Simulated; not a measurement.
**Numerical settings for Db⁺**

Aim: see which numerical settings matter for the dubnium ion Db+. Each run changes a setting or two against a run with the defaults. The defaults are a mesh step of 0.008 in ln r, a mesh end at 40 bohr or more, Anderson mixing 0.5 over 9 steps and a tight residual threshold, with the energy settled to 1e-9 hartree as well; every run has a cap on iterations.

Program: a radial shooting solver on a logarithmic mesh, Libxc functionals. Level of theory: scalar-relativistic Kohn-Sham, PBE, spin-unpolarised, spherical densities, finite nucleus. These are calculated values, not measurements, unless marked.

## Step 1: The atom as given

| Quantity | Value |
| --- | --- |
| element | dubnium (Z = 105) |
| charge | +1 |
| electrons | 104 |
| configuration | [Rn] 5f14 6d2 7s2 |
| nuclear rms radius | 5.9599 fm |

The outer shells:

Db⁺
```
[Rn] core
5f [↑↓][↑↓][↑↓][↑↓][↑↓][↑↓][↑↓]
6d [↑ ][↑ ][  ][  ][  ]
7s [↑↓]
```

In the logs a row gives level, spin channel, occupation and eigenvalue; Etot, Ekin, Encl (electron-nucleus), Eh (Hartree) and Exc are energies, all in hartree; err is the last residual, it the number of iterations.

## Step 2: Default settings

The run's settings:

```text
Z 105
configuration [Rn] 5f14 6d2 7s2
relativity scalar-relativistic
functional pbe,pbe
spin unpolarised
nucleus finite rms 5.9599 fm
c 137.035999084
max_iterations 59
```

Run with:

```console
> python run_ks.py task.json out
```

All runs below come from this command, one after another.

Log:

```text
1s      1   2.0000       -5940.06760507
2s      1   2.0000       -1172.59673266
2p      1   6.0000        -919.16139059
3s      1   2.0000        -308.44521717
3p      1   6.0000        -240.07817946
3d      1  10.0000        -192.65045908
4s      1   2.0000         -84.80729893
4p      1   6.0000         -62.61153172
4d      1  10.0000         -44.53410733
4f      1  14.0000         -26.85749764
5s      1   2.0000         -20.56251242
5p      1   6.0000         -13.33458371
5d      1  10.0000          -6.98498279
5f      1  14.0000          -1.18751970
6s      1   2.0000          -3.40347142
6p      1   6.0000          -1.67572199
6d      1   2.0000          -0.39117049
7s      1   2.0000          -0.49127416
Etot -39447.981234137325
Ekin 49649.93819148622
Encl -102812.32609369472
Eh 14317.443832168783
Exc -603.0371640976108
err 2.0563239238036703e-08
it 15
```

Wall time 0.19 s (1 thread of Arm Neoverse V2, shared host); peak memory 0.25 GiB.

The top filled level is 6d, -10.644 eV.

Sizes of the orbitals, from the radial functions (bohr):

```tsv
level	occupation	energy (eV)	<r>	outermost maximum (interpolated)	90 % within	nodes
5s	2	-559.53	0.5155	0.496	0.725	4
5p	6	-362.85	0.5895	0.560	0.836	3
5d	10	-190.07	0.6746	0.621	0.976	2
6s	2	-92.613	1.109	1.02	1.57	5
6p	6	-45.599	1.407	1.25	2.03	4
5f	14	-32.314	0.8976	0.722	1.40	1
7s	2	-13.368	2.902	2.54	4.20	6
6d	2	-10.644	2.288	1.78	3.53	3
```

Radial density 4πr²ρ:

```tsv
r (bohr)	4πr²ρ (e/bohr)
0.000651	28.26
0.00104	48.19
0.00167	77.62
0.00266	114.1
0.00427	148.2
0.00684	159.5
0.0110	142.3
0.0176	145.9
0.0280	202.6
0.0449	197.1
0.0719	179.8
0.115	200.2
0.183	142.5
0.294	133.1
0.471	60.54
0.756	45.82
1.20	18.24
1.93	4.803
3.09	1.305
4.95	0.1430
```

## Step 3: Mesh step in ln r 0.08

Settings, as their differences from step 2:

```diff
@@ -7,2 +7,3 @@
 c 137.035999084
+mesh_step 0.08
 max_iterations 59
```

Log:

```text
Etot None
Ekin -2.1183905704966823e+103
Encl -5.399268930904292e+100
Eh 1.2363494151072396e+198
Exc None
err None
it 2
```

Run time: 0.01 s. Hardware: 1 thread of Arm Neoverse V2, shared host; peak memory 0.25 GiB.

At least one occupied level has no bound solution here (a level that could not be solved has no row), so no value is taken from this run.

## Step 4: Mesh step in ln r 0.012

Settings, as their differences from step 3:

```diff
@@ -7,3 +7,3 @@
 c 137.035999084
-mesh_step 0.08
+mesh_step 0.012
 max_iterations 59
```

Log:

```text
1s      1   2.0000       -5940.06760507
2s      1   2.0000       -1172.59673266
2p      1   6.0000        -919.16139059
3s      1   2.0000        -308.44521717
3p      1   6.0000        -240.07817946
3d      1  10.0000        -192.65045909
4s      1   2.0000         -84.80729893
4p      1   6.0000         -62.61153172
4d      1  10.0000         -44.53410733
4f      1  14.0000         -26.85749765
5s      1   2.0000         -20.56251241
5p      1   6.0000         -13.33458370
5d      1  10.0000          -6.98498279
5f      1  14.0000          -1.18751970
6s      1   2.0000          -3.40347142
6p      1   6.0000          -1.67572199
6d      1   2.0000          -0.39117049
7s      1   2.0000          -0.49127416
Etot -39447.98123400042
Ekin 49649.938191546826
Encl -102812.32609322795
Eh 14317.44383176892
Exc -603.0371640882163
err 2.0629182509497283e-08
it 15
```

Wall time 0.13 s (1 thread of Arm Neoverse V2, shared host); peak memory 0.25 GiB.

Change of E against the default run: +0.0001369 mhartree.

## Step 5: Mesh step in ln r 0.05

Settings, as their differences from step 4:

```diff
@@ -7,3 +7,3 @@
 c 137.035999084
-mesh_step 0.012
+mesh_step 0.05
 max_iterations 59
```

Log:

```text
1s      1   2.0000       -5940.06759814
2s      1   2.0000       -1172.59672792
2p      1   6.0000        -919.16139342
3s      1   2.0000        -308.44521329
3p      1   6.0000        -240.07813478
3d      1  10.0000        -192.65048886
4s      1   2.0000         -84.80726444
4p      1   6.0000         -62.61153349
4d      1  10.0000         -44.53413326
4f      1  14.0000         -26.85752832
5s      1   2.0000         -20.56248252
5p      1   6.0000         -13.33456849
5d      1  10.0000          -6.98498368
5f      1  14.0000          -1.18752567
6s      1   2.0000          -3.40346270
6p      1   6.0000          -1.67571967
6d      1   2.0000          -0.39117130
7s      1   2.0000          -0.49127327
Etot -39447.980557506104
Ekin 49649.94192576503
Encl -102812.3279202476
Eh 14317.442583041446
Exc -603.0371460649824
err 2.0611035759472905e-08
it 15
```

Wall time 0.04 s (1 thread of Arm Neoverse V2, shared host); peak memory 0.25 GiB.

Change of E against the default run: +0.6766 mhartree.

## Step 6: Mesh end (bohr) 400

Settings, as their differences from step 5:

```diff
@@ -7,3 +7,3 @@
 c 137.035999084
-mesh_step 0.05
+mesh_end 400
 max_iterations 59
```

Log:

```text
1s      1   2.0000       -5940.06760507
2s      1   2.0000       -1172.59673266
2p      1   6.0000        -919.16139059
3s      1   2.0000        -308.44521717
3p      1   6.0000        -240.07817946
3d      1  10.0000        -192.65045908
4s      1   2.0000         -84.80729893
4p      1   6.0000         -62.61153172
4d      1  10.0000         -44.53410733
4f      1  14.0000         -26.85749764
5s      1   2.0000         -20.56251242
5p      1   6.0000         -13.33458371
5d      1  10.0000          -6.98498279
5f      1  14.0000          -1.18751970
6s      1   2.0000          -3.40347142
6p      1   6.0000          -1.67572199
6d      1   2.0000          -0.39117049
7s      1   2.0000          -0.49127416
Etot -39447.98123415103
Ekin 49649.93819166581
Encl -102812.32609388865
Eh 14317.44383216961
Exc -603.0371640978074
err 2.0561910498975294e-08
it 15
```

It took 0.19 s on 1 thread of Arm Neoverse V2, shared host; peak memory 0.25 GiB.

Change of E against the default run: under 1e-4 mhartree.

## Step 7: Mesh end (bohr) 12

Settings, as their differences from step 6:

```diff
@@ -7,3 +7,3 @@
 c 137.035999084
-mesh_end 400
+mesh_end 12
 max_iterations 59
```

Log:

```text
1s      1   2.0000       -5940.06759914
2s      1   2.0000       -1172.59672669
2p      1   6.0000        -919.16138460
3s      1   2.0000        -308.44521122
3p      1   6.0000        -240.07817351
3d      1  10.0000        -192.65045312
4s      1   2.0000         -84.80729299
4p      1   6.0000         -62.61152577
4d      1  10.0000         -44.53410138
4f      1  14.0000         -26.85749170
5s      1   2.0000         -20.56250648
5p      1   6.0000         -13.33457777
5d      1  10.0000          -6.98497685
5f      1  14.0000          -1.18751378
6s      1   2.0000          -3.40346551
6p      1   6.0000          -1.67571624
6d      1   2.0000          -0.39116541
7s      1   2.0000          -0.49126990
Etot -39447.9812329655
Ekin 49649.93821961625
Encl -102812.3267265367
Eh 14317.444445080746
Exc -603.0371711257978
err 2.0567421858414787e-08
it 15
```

Wall time 0.18 s (1 thread of Arm Neoverse V2, shared host); peak memory 0.25 GiB.

Change of E against the default run: +0.001172 mhartree.

## Step 8: Residual threshold 0.1

Settings, as their differences from step 7:

```diff
@@ -7,3 +7,3 @@
 c 137.035999084
-mesh_end 12
+threshold 0.1
 max_iterations 59
```

Log:

```text
1s      1   2.0000       -5940.06763532
2s      1   2.0000       -1172.59676406
2p      1   6.0000        -919.16142165
3s      1   2.0000        -308.44525014
3p      1   6.0000        -240.07821241
3d      1  10.0000        -192.65049212
4s      1   2.0000         -84.80733181
4p      1   6.0000         -62.61156435
4d      1  10.0000         -44.53413990
4f      1  14.0000         -26.85753041
5s      1   2.0000         -20.56254292
5p      1   6.0000         -13.33461359
5d      1  10.0000          -6.98501196
5f      1  14.0000          -1.18754656
6s      1   2.0000          -3.40349601
6p      1   6.0000          -1.67574275
6d      1   2.0000          -0.39118299
7s      1   2.0000          -0.49128242
Etot -39447.98123385058
Ekin 49649.94000893492
Encl -102812.33208556601
Eh 14317.448088345584
Exc -603.037245565074
err 7.281726006845611e-05
it 11
```

Run time: 0.15 s. Hardware: 1 thread of Arm Neoverse V2, shared host; peak memory 0.25 GiB.

Change of E against the default run: +0.0002867 mhartree.

## Step 9: Residual threshold 1e-13

Settings, as their differences from step 8:

```diff
@@ -7,3 +7,3 @@
 c 137.035999084
-threshold 0.1
+threshold 1e-13
 max_iterations 59
```

Log:

```text
1s      1   2.0000       -5940.06760508
2s      1   2.0000       -1172.59673268
2p      1   6.0000        -919.16139061
3s      1   2.0000        -308.44521718
3p      1   6.0000        -240.07817948
3d      1  10.0000        -192.65045909
4s      1   2.0000         -84.80729895
4p      1   6.0000         -62.61153173
4d      1  10.0000         -44.53410734
4f      1  14.0000         -26.85749766
5s      1   2.0000         -20.56251243
5p      1   6.0000         -13.33458372
5d      1  10.0000          -6.98498280
5f      1  14.0000          -1.18751971
6s      1   2.0000          -3.40347143
6p      1   6.0000          -1.67572200
6d      1   2.0000          -0.39117049
7s      1   2.0000          -0.49127417
Etot -39447.98123414039
Ekin 49649.93819190668
Encl -102812.32609460449
Eh 14317.443832666404
Exc -603.0371641089828
err 9.930451614828951e-13
it 29
```

It took 0.24 s on 1 thread of Arm Neoverse V2, shared host; peak memory 0.25 GiB.

Change of E against the default run: under 1e-4 mhartree.

## Step 10: Mixing 0.2

Settings, as their differences from step 9:

```diff
@@ -7,3 +7,3 @@
 c 137.035999084
-threshold 1e-13
+mixing 0.2
 max_iterations 59
```

Log:

```text
1s      1   2.0000       -5940.06760507
2s      1   2.0000       -1172.59673266
2p      1   6.0000        -919.16139059
3s      1   2.0000        -308.44521717
3p      1   6.0000        -240.07817947
3d      1  10.0000        -192.65045908
4s      1   2.0000         -84.80729893
4p      1   6.0000         -62.61153172
4d      1  10.0000         -44.53410733
4f      1  14.0000         -26.85749765
5s      1   2.0000         -20.56251242
5p      1   6.0000         -13.33458371
5d      1  10.0000          -6.98498279
5f      1  14.0000          -1.18751970
6s      1   2.0000          -3.40347142
6p      1   6.0000          -1.67572199
6d      1   2.0000          -0.39117049
7s      1   2.0000          -0.49127416
Etot -39447.98123413692
Ekin 49649.93819198478
Encl -102812.32609517043
Eh 14317.443833165744
Exc -603.0371641170098
err 1.5428571069625097e-08
it 18
```

It took 0.22 s on 1 thread of Arm Neoverse V2, shared host; peak memory 0.25 GiB.

Change of E against the default run: under 1e-4 mhartree.

## Step 11: Mixing history 1, mixing 0.2

Settings, as their differences from step 10:

```diff
@@ -7,2 +7,3 @@
 c 137.035999084
+history 1
 mixing 0.2
```

Log:

```text
1s      1   2.0000       -5940.06762864
2s      1   2.0000       -1172.59673906
2p      1   6.0000        -919.16140194
3s      1   2.0000        -308.44521688
3p      1   6.0000        -240.07818047
3d      1  10.0000        -192.65045820
4s      1   2.0000         -84.80729942
4p      1   6.0000         -62.61153249
4d      1  10.0000         -44.53410769
4f      1  14.0000         -26.85749779
5s      1   2.0000         -20.56251260
5p      1   6.0000         -13.33458397
5d      1  10.0000          -6.98498297
5f      1  14.0000          -1.18751984
6s      1   2.0000          -3.40347159
6p      1   6.0000          -1.67572212
6d      1   2.0000          -0.39117064
7s      1   2.0000          -0.49127436
Etot -39447.9812393228
Ekin 49649.9382646668
Encl -102812.32618336452
Eh 14317.443844343343
Exc -603.0371649684131
err 1.4845759264913707e-05
it 59
```

Wall time 0.61 s (1 thread of Arm Neoverse V2, shared host); peak memory 0.25 GiB.

The cycle did not converge; nothing is taken from this run.

## Step 12: Mixing history 1, mixing 1

Settings, as their differences from step 11:

```diff
@@ -8,3 +8,3 @@
 history 1
-mixing 0.2
+mixing 1
 max_iterations 59
```

Log:

```text
1s      1   2.0000       -6014.60307309
2s      1   2.0000       -1244.60261736
2p      1   6.0000        -991.20216237
3s      1   2.0000        -374.38264695
3p      1   6.0000        -305.37052030
3d      1  10.0000        -258.81855160
4s      1   2.0000        -140.01591385
4p      1   6.0000        -116.22701142
4d      1  10.0000         -97.86829903
4f      1  14.0000         -81.46230331
5s      1   2.0000         -63.68258805
5p      1   6.0000         -54.44156744
5d      1  10.0000         -46.60044528
5f      1  14.0000         -39.27848661
6s      1   2.0000         -34.52251725
6p      1   6.0000         -30.24231327
6d      1   2.0000         -26.40577494
7s      1   2.0000         -20.80187515
Etot -39152.096768162955
Ekin 52588.53952840372
Encl -108019.94078815907
Eh 16945.76801854757
Exc -666.4635269551752
err 83.00268706225266
it 59
```

It took 1.9 s on 1 thread of Arm Neoverse V2, shared host; peak memory 0.25 GiB.

Not converged, so its numbers are not used.

## Step 13: Mixing history 20

Settings, as their differences from step 12:

```diff
@@ -7,4 +7,3 @@
 c 137.035999084
-history 1
-mixing 1
+history 20
 max_iterations 59
```

Log:

```text
1s      1   2.0000       -5940.06760508
2s      1   2.0000       -1172.59673268
2p      1   6.0000        -919.16139060
3s      1   2.0000        -308.44521718
3p      1   6.0000        -240.07817947
3d      1  10.0000        -192.65045909
4s      1   2.0000         -84.80729895
4p      1   6.0000         -62.61153173
4d      1  10.0000         -44.53410734
4f      1  14.0000         -26.85749766
5s      1   2.0000         -20.56251243
5p      1   6.0000         -13.33458372
5d      1  10.0000          -6.98498280
5f      1  14.0000          -1.18751971
6s      1   2.0000          -3.40347144
6p      1   6.0000          -1.67572200
6d      1   2.0000          -0.39117050
7s      1   2.0000          -0.49127417
Etot -39447.98123413788
Ekin 49649.93819100494
Encl -102812.32609277792
Eh 14317.443831717976
Exc -603.037164082875
err 1.5067327149152646e-08
it 18
```

Wall time 0.21 s (1 thread of Arm Neoverse V2, shared host); peak memory 0.25 GiB.

Change of E against the default run: under 1e-4 mhartree.

## Step 14: Iteration cap 5

Settings, as their differences from step 13:

```diff
@@ -7,3 +7,2 @@
 c 137.035999084
-history 20
-max_iterations 59
+max_iterations 5
```

Log:

```text
1s      1   2.0000       -5939.96202974
2s      1   2.0000       -1172.46786821
2p      1   6.0000        -919.04321789
3s      1   2.0000        -308.32002520
3p      1   6.0000        -239.95716939
3d      1  10.0000        -192.52383237
4s      1   2.0000         -84.70369969
4p      1   6.0000         -62.51143503
4d      1  10.0000         -44.43409886
4f      1  14.0000         -26.75611374
5s      1   2.0000         -20.48372580
5p      1   6.0000         -13.26270156
5d      1  10.0000          -6.92025098
5f      1  14.0000          -1.13795017
6s      1   2.0000          -3.36840096
6p      1   6.0000          -1.65178824
6d      1   2.0000          -0.38147213
7s      1   2.0000          -0.48609421
Etot -39447.973952952656
Ekin 49639.71932031061
Encl -102787.11435466667
Eh 14302.131934089326
Exc -602.7108526859179
err 0.2561349312433286
it 5
```

Wall time 0.08 s (1 thread of Arm Neoverse V2, shared host); peak memory 0.25 GiB.

The run did not meet its threshold, so it is not used.

## Step 15: What came out

```tsv
setting	mesh points	iterations	converged	change of E (mhartree)	time
Default settings	2398	15	yes	0	0.19 s
mesh step in ln r 0.08	240	2	no	-	0.01 s
mesh step in ln r 0.012	1599	15	yes	+0.0001369	0.13 s
mesh step in ln r 0.05	384	15	yes	+0.6766	0.04 s
mesh end (bohr) 400	2476	15	yes	0	0.19 s
mesh end (bohr) 12	2038	15	yes	+0.001172	0.18 s
residual threshold 0.1	2398	11	yes	+0.0002867	0.15 s
residual threshold 1e-13	2398	29	yes	0	0.24 s
mixing 0.2	2398	18	yes	0	0.22 s
mixing history 1, mixing 0.2	2398	59	no	-	0.61 s
mixing history 1, mixing 1	2398	59	no	-	1.9 s
mixing history 20	2398	18	yes	0	0.21 s
iteration cap 5	2398	5	no	-	0.08 s
```

What this shows: A zero stands for a change under the printed digits. No run that converges misses the default energy by more than 1 mhartree. Not converged or rejected: mesh step in ln r 0.08; mixing history 1, mixing 0.2; mixing history 1, mixing 1; iteration cap 5.
